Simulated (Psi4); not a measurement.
# MP3/6-31G(d) (spherical functions) run of AlGeNH4O (SMILES [NH2][GeH]1[O][AlH]1)

What is the vertical ionisation energy of AlGeNH4O at MP3/6-31G* (spherical functions)? 

Program for the calculation: Psi4 1.11.

## Step 1: The system as given

AlGeNH4O has 8 atoms, charge 0, and is taken as a singlet. SMILES: `[NH2][GeH]1[O][AlH]1`. The shape is that of a PBE0-D4/def2-TZVP optimisation. This is one conformer, not always the lowest.

Bond lengths: N1–Ge2 1.822 Å, Ge2–O3 1.896 Å, Ge2–Al4 2.331 Å, O3–Al4 1.699 Å, N1–H5 1.009 Å, N1–H6 1.008 Å, Ge2–H7 1.543 Å, Al4–H8 1.577 Å. Some angles: N1–Ge2–O3 114.7°, N1–Ge2–Al4 126.9°, O3–Ge2–Al4 46.0°, Ge2–O3–Al4 80.7°, Ge2–Al4–O3 53.4°, N1–Ge2–H7 103.9°, O3–Ge2–H7 108.8°, Al4–Ge2–H7 128.4°, Ge2–N1–H5 116.8°, Ge2–N1–H6 117.5°.

## Step 2: A single-point energy at MP3/6-31G(d) (spherical functions)

job.dat

```
memory 2200 mb

molecule m {
  N
  Ge 1 1.821938
  O 2 1.895724 1 114.68919
  Al 3 1.698618 2 80.66373 1 -118.38144
  H 1 1.009323 2 116.77169 3 -82.86284
  H 1 1.008043 5 110.6364 2 -138.03046
  H 2 1.542713 1 103.92794 6 170.9387
  H 4 1.577325 3 138.13807 2 178.90689
  symmetry c1
}

set basis 6-31G*
set puream true
set e_convergence 1e-09
set d_convergence 1e-08
set scf_type pk
set num_frozen_docc 16
set mp_type conv

energy_value, wavefunction = energy("mp3", return_wfn=True)
```

Command:

```
$ psi4 job.dat job.out -n 1
```

job.out:

```text
[...]
  Running in c1 symmetry.
[...]
  Nuclear repulsion =  340.293310816257929
[...]
  Multiplicity = 1
[...]
  Nalpha       = 32
  Nbeta        = 32
[...]
    Number of basis functions: 86
[...]
   @RHF iter   1: -2447.41134137073641   -3.52632e+00   2.75847e-02 ADIIS/DIIS
[...]
   @RHF iter  13: -2448.62732398004346   -2.68301e-11   9.73419e-09 DIIS
[...]
    Orbital Energies [Eh]
    ---------------------
    Doubly Occupied:
       1A   -405.249482     2A    -58.482393     3A    -52.183567
       4A    -46.274586     5A    -46.273501     6A    -46.273094
       7A    -20.512349     8A    -15.537547     9A     -7.211949
      10A     -5.187501    11A     -5.185852    12A     -5.185011
      13A     -4.909114    14A     -3.223807    15A     -3.221695
      16A     -3.221373    17A     -1.643907    18A     -1.641743
      19A     -1.637430    20A     -1.635982    21A     -1.634139
      22A     -1.232496    23A     -1.117713    24A     -0.689097
      25A     -0.647906    26A     -0.566586    27A     -0.531274
      28A     -0.499134    29A     -0.480730    30A     -0.437209
      31A     -0.401396    32A     -0.317952
[...]
  @RHF Final Energy: -2448.62732398004346
   => Energetics <=
    Nuclear Repulsion Energy =            340.2933108162579288
    One-Electron Energy =               -4091.3462442418731371
    Two-Electron Energy =                1302.4256094455718085
    Total Energy =                      -2448.6273239800434567
[...]
 Multipole Moments:
 ------------------------------------------------------------------------------------
     Multipole            Electronic (a.u.)      Nuclear  (a.u.)        Total (a.u.)
 ------------------------------------------------------------------------------------
 L = 1.  Multiply by 2.5417464519 to convert [e a0] to [Debye]
 Dipole X            :          1.0159204           -1.7013434           -0.6854230
 Dipole Y            :          3.5658571           -3.3526845            0.2131725
 Dipole Z            :          1.9588100           -1.9337371            0.0250728
 Magnitude           :                                                    0.7182450
[...]
	SCS-MP2 Total Energy (a.u.)        : -2449.24921092370141
	SOS-MP2 Total Energy (a.u.)        : -2449.23414344451339
[...]
	SOS-PI-MP2 Total Energy (a.u.)     : -2449.28082186485744
[...]
	MP2 Total Energy (a.u.)            : -2449.27934588207745
[...]
	SCS-MP3 Total Energy (a.u.)        : -2449.24666072117361
[...]
	MP3 Total Energy (a.u.)            : -2449.26914507196580
[...]
```

It took 11 s on 1 thread of Intel Xeon Platinum 8259CL at 2.50GHz (Skylake/Cascade Lake), shared host; peak memory 0.49 GiB.

## Step 3: The doublet cation at the same level

calc.inp

```
memory 2200 MB

molecule mol {
  1 2
  N     -1.000700     1.330400     0.514400
  Ge     0.239100     0.000100     0.626900
  O      1.177500    -0.346000    -0.983500
  Al     0.431500    -1.856900    -0.769100
  H     -0.662600     2.276400     0.611900
  H     -1.682100     1.271200    -0.226100
  H      1.237900     0.511900     1.685400
  H      0.351700    -3.244100    -1.515600
  symmetry c1
  no_reorient
  no_com
}

set {
  basis 6-31G*
  reference uhf
  puream true
  e_convergence 1e-09
  d_convergence 1e-08
  scf_type pk
  num_frozen_docc 16
  maxiter 100
  mp_type conv
}

E, wfn = energy("mp3", return_wfn=True)
```

Command:

```
$ psi4 -n 1 calc.inp calc.out
```

calc.out:

```text
[...]
  Running in c1 symmetry.
[...]
  Nuclear repulsion =  340.293350251446270
[...]
  Multiplicity = 2
[...]
  Nalpha       = 32
  Nbeta        = 31
[...]
    Number of basis functions: 86
[...]
   @UHF iter   1: -2447.21485064789795   -3.32983e+00   2.71838e-02 ADIIS/DIIS
[...]
   @UHF iter  24: -2448.35537509303595   -3.63798e-12   6.48926e-09 DIIS
[...]
   @S^2 Observed:                7.884050367E-01
[...]
    Orbital Energies [Eh]
    ---------------------
    Alpha Occupied:
       1A   -405.488346     2A    -58.726717     3A    -52.422840
       4A    -46.514741     5A    -46.512093     6A    -46.511860
       7A    -20.822983     8A    -15.730903     9A     -7.451549
      10A     -5.429322    11A     -5.423981    12A     -5.422751
      13A     -5.152604    14A     -3.466603    15A     -3.466035
      16A     -3.464102    17A     -1.884395    18A     -1.879985
      19A     -1.876318    20A     -1.875426    21A     -1.872408
      22A     -1.557235    23A     -1.306141    24A     -0.945530
      25A     -0.855406    26A     -0.830104    27A     -0.792397
      28A     -0.769401    29A     -0.708962    30A     -0.680117
      31A     -0.606154    32A     -0.591707
[...]
  @UHF Final Energy: -2448.35537509303595
   => Energetics <=
    Nuclear Repulsion Energy =            340.2933502514462702
    One-Electron Energy =               -4076.2609395707268050
    Two-Electron Energy =                1287.6122142262449870
    Total Energy =                      -2448.3553750930359456
  UHF NO Occupations:
  HONO-2 :   30  A 1.9990495
  HONO-1 :   31  A 1.9832918
  HONO-0 :   32  A 1.0000000
  LUNO+0 :   33  A 0.0167082
  LUNO+1 :   34  A 0.0009505
[...]
 Multipole Moments:
 ------------------------------------------------------------------------------------
     Multipole            Electronic (a.u.)      Nuclear  (a.u.)        Total (a.u.)
 ------------------------------------------------------------------------------------
 L = 1.  Multiply by 2.5417464519 to convert [e a0] to [Debye]
 Dipole X            :        -28.0819062           28.1960366            0.1141304
 Dipole Y            :         29.7984961          -31.7026124           -1.9041163
 Dipole Z            :        -12.1319524           12.0014617           -0.1304907
 Magnitude           :                                                    1.9119917
[...]
	SCS-MP2 Total Energy (a.u.)        : -2448.94558705311510
	SOS-MP2 Total Energy (a.u.)        : -2448.93096528843262
[...]
	SOS-PI-MP2 Total Energy (a.u.)     : -2448.97524145730904
[...]
	MP2 Total Energy (a.u.)            : -2448.97483058248054
[...]
	SCS-MP3 Total Energy (a.u.)        : -2448.94460989146228
[...]
	MP3 Total Energy (a.u.)            : -2448.97092193586877
[...]
```

Run time: 17 s. Hardware: 1 thread of Intel Xeon Platinum 8259CL at 2.50GHz (Skylake/Cascade Lake), shared host; peak memory 0.5 GiB.

## Step 4: Summary of results

Level: MP3/6-31G* (spherical functions), 16 core orbitals frozen.

```
                                                                  quantity           value
                                            singlet AlGeNH4O: total energy  -2449.26915 Eh
                     singlet AlGeNH4O: HOMO energy (Hartree–Fock orbitals)        -8.65 eV
                     singlet AlGeNH4O: LUMO energy (Hartree–Fock orbitals)         1.40 eV
                   singlet AlGeNH4O: HOMO–LUMO gap (Hartree–Fock orbitals)        10.06 eV
            singlet AlGeNH4O: correlation energy (16 core orbitals frozen)      -641.8 mEh
                                              doublet cation: total energy  -2448.97092 Eh
doublet cation: HOMO energy (Hartree–Fock orbitals) (highest over α and β)       -15.99 eV
 doublet cation: LUMO energy (Hartree–Fock orbitals) (lowest over α and β)        -6.08 eV
              doublet cation: correlation energy (16 core orbitals frozen)      -615.5 mEh
                         doublet cation: ⟨S²⟩ of the reference determinant           0.788
                        vertical ionisation energy (to the doublet cation)        8.115 eV
```

What this shows: Removing an electron at fixed nuclei costs 8.12 eV (783 kJ/mol).
